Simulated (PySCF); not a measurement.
# CH8AlAs: NMR shifts and electronic excitations

Aim: predict the NMR shifts and electronic excitations of CH8AlAs (`[H][As@OH14+]([H])([H])[AlH2-][CH3]`).

Programs: PySCF 2.14.0, with density-fitted response routines of our own. Each step states its level of theory. These are calculated values for one molecule in the gas phase, unless marked as measured. Atoms are numbered from 0 throughout.

### 1 The starting structure

11 atoms, charge 0, multiplicity 1; geometry from: GFN2-xTB, normal-mode sample at 300 K. It lies 0.42 eV above the xTB minimum.

Bonds of the start (Å): C0–Al1 1.96, Al1–As2 2.77, C0–H3 1.08, C0–H4 1.12, C0–H5 1.09, Al1–H6 1.69, Al1–H7 1.65, As2–H8 1.63, As2–H9 1.59, As2–H10 1.52.

### 2 Chemical shifts: PBE0/pcSseg-1

The job: settings as JSON, then the geometry in Å.

```
{"job": {"kind": "nmr", "xc": "PBE0", "basis": "pcSseg-1"}, "charge": 0, "multiplicity": 1}
C     -1.808170     0.510978    -0.176094
Al    -0.627161    -1.048555    -0.112101
As     1.787967     0.295162    -0.322502
H     -1.697468     0.905222     0.825095
H     -2.904619     0.333816    -0.319117
H     -1.559959     1.369803    -0.795724
H     -0.678067    -1.722736     1.437944
H     -0.259509    -2.055866    -1.363493
H      3.293036     0.883763    -0.127883
H      1.302403     0.564725     1.164817
H      2.297938    -0.999193     0.287242
```

Method: GIAO PBE0/pcSseg-1 NMR shielding, non-relativistic, gas phase.

Output:

```text
coarse grid: 38640 points
cycle   1  E = -2520.4081137972  dE = -1.111e+00  |g| = 7.788e-01  |ddm| = 2.741e+00
cycle   2  E = -2520.3924951292  dE =  1.562e-02  |g| = 6.738e-01  |ddm| = 8.389e-01
cycle   3  E = -2520.4613143488  dE = -6.882e-02  |g| = 1.180e-01  |ddm| = 5.813e-01
cycle   4  E = -2520.4647923652  dE = -3.478e-03  |g| = 2.691e-02  |ddm| = 1.250e-01
cycle   5  E = -2520.4649263339  dE = -1.340e-04  |g| = 4.007e-03  |ddm| = 2.067e-02
cycle   6  E = -2520.4649291436  dE = -2.810e-06  |g| = 1.177e-03  |ddm| = 5.407e-03
final grid: 79152 points
cycle   7  E = -2520.4649076308  dE = -3.420e-08  |g| = 1.372e-03  |ddm| = 3.506e-03
cycle   8  E = -2520.4649075483  dE =  8.253e-08  |g| = 1.715e-03  |ddm| = 3.420e-03
cycle   9  E = -2520.4649080389  dE = -4.906e-07  |g| = 9.302e-05  |ddm| = 1.682e-03
cycle  10  E = -2520.4649080416  dE = -2.724e-09  |g| = 6.465e-06  |ddm| = 1.282e-04
cycle  11  E = -2520.4649080416  dE = -1.637e-11  |g| = 2.232e-06  |ddm| = 1.150e-05
converged SCF energy = -2520.4649080416

GIAO shielding tensors (ppm)
atom      isotropic    diamagn.    paramagn.     s11        s22        s33       span
  0 C      187.090     252.765     -65.675    170.982    189.517    200.771     29.790
  1 Al     320.983     794.187    -473.204    251.100    326.702    385.148    134.048
  2 As    1928.963    2879.269    -950.306   1796.263   1965.847   2024.779    228.517
  3 H       31.704      31.846      -0.142     27.989     30.228     36.896      8.907
  4 H       30.987      28.246       2.741     26.758     27.196     39.008     12.251
  5 H       31.795      31.222       0.573     27.350     30.385     37.648     10.297
  6 H       25.458      27.970      -2.512     22.512     24.450     29.413      6.901
  7 H       25.460      27.552      -2.091     22.077     24.742     29.561      7.484
  8 H       26.373      25.373       0.999     20.184     21.261     37.673     17.490
  9 H       27.477      28.707      -1.230     20.309     23.866     38.255     17.946
 10 H       28.541      29.092      -0.551     21.222     23.775     40.626     19.404
```

Wall time 8.9 s (1 thread, shared host).

Shifts follow as δ = σ(reference) − σ, with reference shieldings (ppm) from runs at the same level and on the same kind of geometry: 1H TMS 31.72, 13C TMS 186.9, 27Al AlH4- 490.0, 75As AsH3 1989. The references are single molecules in the gas phase. Shifts against hydride references such as AlH4− lie on their own scale. Each atom is listed at this fixed geometry, with no averaging over motion; a spectrum would average atoms that exchange fast.

| atoms | environment | σ (ppm) | δ (ppm) |
| --- | --- | --- | --- |
| C0 | carbon bonded to Al, 3 H | 187.1 | -0.2 |
| H6 | hydrogen on an aluminium bonded to C, As | 25.46 | 6.26 |
| H7 | hydrogen on an aluminium bonded to C, As | 25.46 | 6.26 |
| H8 | hydrogen on an arsenic bonded to Al | 26.37 | 5.34 |
| H9 | hydrogen on an arsenic bonded to Al | 27.48 | 4.24 |
| H10 | hydrogen on an arsenic bonded to Al | 28.54 | 3.18 |
| H4 | hydrogen on a carbon bonded to Al | 30.99 | 0.73 |
| H3 | hydrogen on a carbon bonded to Al | 31.70 | 0.01 |
| H5 | hydrogen on a carbon bonded to Al | 31.79 | -0.08 |
| Al1 | aluminium bonded to C, As, 2 H | 321.0 | 169.0 |
| As2 | arsenic bonded to Al, 3 H | 1929 | 60 |

Charges from the same density, by scheme (e):

| atoms | Mulliken | IAO | Hirshfeld | ESP fit |
| --- | --- | --- | --- | --- |
| C0 | -0.70 | -0.80 | -0.29 | -0.76 |
| Al1 | 0.73 | 0.57 | 0.38 | 0.77 |
| As2 | -0.30 | 0.12 | 0.19 | 0.02 |

Mayer bond orders: C0–Al1 0.85, Al1–As2 0.13.

### 3 TDDFT and polarisability: CAM-B3LYP/def2-SVPD

The job, as its differences from that of step 2:

```diff
@@ -1,2 +1,2 @@
-{"job": {"kind": "nmr", "xc": "PBE0", "basis": "pcSseg-1"}, "charge": 0, "multiplicity": 1}
+{"job": {"kind": "uv", "xc": "CAM-B3LYP", "basis": "def2-SVPD", "nstates": 5, "ntriplets": 2}, "charge": 0, "multiplicity": 1}
 C     -1.808170     0.510978    -0.176094
```

Method: TDDFT CAM-B3LYP/def2-SVPD, vertical, gas phase, core orbitals frozen in the response.

Output:

```text
coarse grid: 38640 points
cycle   1  E = -2520.8362200827  dE = -1.059e+00  |g| = 3.826e-01  |ddm| = 3.458e+00
cycle   2  E = -2520.8494646932  dE = -1.324e-02  |g| = 3.319e-01  |ddm| = 7.586e-01
cycle   3  E = -2520.8726416680  dE = -2.318e-02  |g| = 2.706e-02  |ddm| = 4.184e-01
cycle   4  E = -2520.8729094508  dE = -2.678e-04  |g| = 8.374e-03  |ddm| = 6.994e-02
cycle   5  E = -2520.8729311437  dE = -2.169e-05  |g| = 2.652e-03  |ddm| = 1.502e-02
cycle   6  E = -2520.8729325981  dE = -1.454e-06  |g| = 4.939e-04  |ddm| = 4.378e-03
final grid: 79152 points
cycle   7  E = -2520.8728975720  dE = -9.324e-08  |g| = 3.987e-04  |ddm| = 2.590e-03
cycle   8  E = -2520.8728975827  dE = -1.072e-08  |g| = 3.854e-04  |ddm| = 1.266e-03
cycle   9  E = -2520.8728976046  dE = -2.193e-08  |g| = 1.937e-05  |ddm| = 5.649e-04
cycle  10  E = -2520.8728976049  dE = -3.047e-10  |g| = 8.042e-06  |ddm| = 5.611e-05
converged SCF energy = -2520.8728976049

Static polarisability (au): isotropic 83.654, principal 73.405 77.933 99.626

Singlet excitations
state   eV       nm        f      main configurations
  1   4.6909    264.3   0.01824   H->L 0.96
  2   4.9626    249.8   0.01831   H-1->L 0.96
  3   5.9644    207.9   0.16115   H-2->L 0.88
  4   6.4706    191.6   0.00826   H->L+1 0.87
  5   6.8385    181.3   0.00629   H->L+2 0.68

Triplet excitations (Tamm-Dancoff, eV): 4.1441 4.5867
```

Run time: 12 s. Hardware: 1 thread, shared host.

Frontier orbitals and where they lie:

| orbital | eV | atoms |
| --- | --- | --- |
| HOMO−3 | -11.80 | As2 32 %, H10 18 %, C0 13 % |
| HOMO−2 | -10.34 | As2 50 %, Al1 11 %, H8 10 % |
| HOMO−1 | -9.22 | C0 35 %, Al1 27 %, H7 22 % |
| HOMO | -8.94 | H6 34 %, Al1 32 %, H7 14 % |
| LUMO | -1.14 | As2 36 %, Al1 24 %, H8 21 % |
| LUMO+1 | 0.29 | As2 50 %, H9 22 %, Al1 13 % |
| LUMO+2 | 0.60 | As2 49 %, H10 20 %, Al1 14 % |

With each of the 5 states as a Gaussian band of 0.4 eV half-width at 1/e, the curve within the window shown has maxima at 257 nm (ε 1,300), 208 nm (ε 6,600) L/(mol cm). Beyond the last state computed it falls off for lack of states. The curve at chosen wavelengths:

```json
{"nm": "174", "ε (L/mol/cm)": "167"}
{"nm": "179", "ε (L/mol/cm)": "341"}
{"nm": "184", "ε (L/mol/cm)": "586"}
{"nm": "189", "ε (L/mol/cm)": "1131"}
{"nm": "195", "ε (L/mol/cm)": "2729"}
{"nm": "200", "ε (L/mol/cm)": "4729"}
{"nm": "205", "ε (L/mol/cm)": "6303"}
{"nm": "210", "ε (L/mol/cm)": "6470"}
{"nm": "215", "ε (L/mol/cm)": "5246"}
{"nm": "220", "ε (L/mol/cm)": "3480"}
{"nm": "226", "ε (L/mol/cm)": "1775"}
{"nm": "231", "ε (L/mol/cm)": "1039"}
{"nm": "236", "ε (L/mol/cm)": "818"}
{"nm": "241", "ε (L/mol/cm)": "894"}
{"nm": "246", "ε (L/mol/cm)": "1078"}
{"nm": "251", "ε (L/mol/cm)": "1242"}
{"nm": "257", "ε (L/mol/cm)": "1321"}
{"nm": "262", "ε (L/mol/cm)": "1270"}
{"nm": "267", "ε (L/mol/cm)": "1132"}
{"nm": "272", "ε (L/mol/cm)": "941"}
{"nm": "277", "ε (L/mol/cm)": "735"}
{"nm": "282", "ε (L/mol/cm)": "541"}
{"nm": "288", "ε (L/mol/cm)": "350"}
{"nm": "293", "ε (L/mol/cm)": "230"}
{"nm": "298", "ε (L/mol/cm)": "145"}
{"nm": "303", "ε (L/mol/cm)": "88"}
```

Ground-state properties from the same run:

| property | computed |
| --- | --- |
| dipole moment (D) | 3.03 |
| polarisability (Å³) | 12.40 |
| HOMO–LUMO gap (eV) | 7.81 |
| −ε(HOMO) (eV) | 8.94 |

### 4 Results

| quantity | value |
| --- | --- |
| 13C shifts against TMS (PBE0/pcSseg-1) | -0.2 ppm |
| 1H shifts against TMS (PBE0/pcSseg-1) | 6.26, 6.26, 5.34, 4.24, 3.18, 0.73, 0.01, -0.08 ppm |
| 27Al shifts against AlH4- (PBE0/pcSseg-1) | 169.0 ppm |
| 75As shifts against AsH3 (PBE0/pcSseg-1) | 60 ppm |
| lowest singlet (CAM-B3LYP/def2-SVPD) | 4.69 eV (264 nm), f = 0.018 |
| brightest single state of those computed | state 3, 5.96 eV, f = 0.161 |
| lowest triplet | 4.14 eV |

What this shows: Shifts at one fixed geometry are not the observed spectrum, which averages over the motion. At PBE0/pcSseg-1: Shielding is most anisotropic at As2 (span 229 ppm, paramagnetic term -950 ppm). The lowest singlet, at 4.69 eV, is HOMO→LUMO 0.96 and is weak; of the 5 states computed, the strongest absorption comes from state 3 at 5.96 eV. The lowest triplet lies 0.55 eV below the lowest singlet (triplets in Tamm-Dancoff, singlets in full TDDFT). Spin-orbit coupling is left out, which matters for shieldings and couplings at and beside the heavy atoms.
